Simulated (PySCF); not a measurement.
# GeS (germanium sulfide) at CISD/STO-6G

Aim: the energy change on altering one bond length of GeS (germanium sulfide) at CISD/STO-6G, from 2 runs. Input form: a Python script.

The results are computed with PySCF 2.14.0.

12 further runs of the same task are left out: 5 that didn't finish, 7 set aside as unsound or not needed.

**1. The system as given**

GeS: 2 atoms, total charge 0, spin state singlet. As SMILES, `[S+]#[Ge-]`. Geometry: the measured bond length.

Bond lengths: S1–Ge2 2.012 Å.

**2. A single-point energy at CISD/STO-6G**

calc.py

```python
from pyscf import gto, scf, ci

mol = gto.Mole()
mol.atom = '''
S      0.000000     0.000000     0.000000
Ge     0.000000     0.000000     2.012086
'''
mol.verbose = 3
mol.charge = 0
mol.spin = 0
mol.basis = 'sto-6g'
mol.max_memory = 1860
mol.build()

mf = scf.RHF(mol)
mf.conv_tol = 1e-10
mf.kernel()
if not mf.converged:
    mf = mf.newton().run(mf.mo_coeff, mf.mo_occ)

cisd = ci.CISD(mf, frozen=14)
cisd.kernel()
energy = cisd.e_tot
print(f'total energy: {energy:.8f} hartree')
```

Command:

```sh
OMP_NUM_THREADS=1 python calc.py
```

Output:

```text
converged SCF energy = -2460.41466271926
E(RCISD) = -2460.509241776475  E_corr = -0.09457905722013726
total energy: -2460.50924178 hartree
```

Run time: 1.3 s. Hardware: 1 thread of Arm Neoverse V1, shared host; peak memory 0.1 GiB.

**3. The distorted shape**

start.xyz

```xyz
2

S      0.000000     0.000000    -1.609714
Ge     0.000000     0.000000     2.012086
```

input.py

```python
from pyscf import gto, ci

system = gto.Mole()
system.atom = 'start.xyz'
system.basis = 'sto-6g'
system.max_memory = 1860
system.verbose = 3
system.build()

calc0 = system.RHF()
calc0.conv_tol = 1e-10
calc0.kernel()
if not calc0.converged:
    calc0 = calc0.newton().run(calc0.mo_coeff, calc0.mo_occ)

cisd = ci.CISD(calc0, frozen=14)
cisd.kernel()
etot = cisd.e_tot
print('Final energy', etot)
```

Command:

```sh
OMP_NUM_THREADS=1 python input.py
```

Output:

```text
converged SCF energy = -2460.11252550322
E(RCISD) = -2460.274714594343  E_corr = -0.1621890911268709
Final energy -2460.274714594343
```

Wall time 1.3 s (1 thread of Arm Neoverse V1, shared host); peak memory 0.12 GiB.

**4. Results**

Level: CISD/STO-6G, 14 core orbitals frozen.

| quantity | value |
| --- | --- |
| first shape: total energy | -2460.50924 Eh |
| first shape: dipole moment (Hartree–Fock density) | 1.22 D |
| first shape: HOMO energy (Hartree–Fock orbitals) | -6.47 eV |
| first shape: LUMO energy (Hartree–Fock orbitals) | 5.37 eV |
| first shape: HOMO–LUMO gap (Hartree–Fock orbitals) | 11.84 eV |
| first shape: correlation energy (14 core orbitals frozen) | -94.6 mEh |
| distorted shape: total energy | -2460.27471 Eh |
| distorted shape: dipole moment (Hartree–Fock density) | 1.42 D |
| distorted shape: HOMO energy (Hartree–Fock orbitals) | -3.00 eV |
| distorted shape: LUMO energy (Hartree–Fock orbitals) | 5.20 eV |
| distorted shape: HOMO–LUMO gap (Hartree–Fock orbitals) | 8.20 eV |
| distorted shape: correlation energy (14 core orbitals frozen) | -162.2 mEh |
| energy change with the S1–Ge2 bond stretched from 2.012 to 3.622 Å | 6.382 eV |

In words: One bond (distorted shape) is far stretched, which a spin-restricted single reference describes badly; a broken-symmetry solution may lie lower. With the S1–Ge2 bond stretched from 2.012 to 3.622 Å the energy rises by 6.38 eV (147 kcal/mol). The first shape isn't relaxed at this level, so the change isn't measured from a minimum. A restricted reference can't describe the breaking bond well at this length. The minimal basis adds a large error of its own.
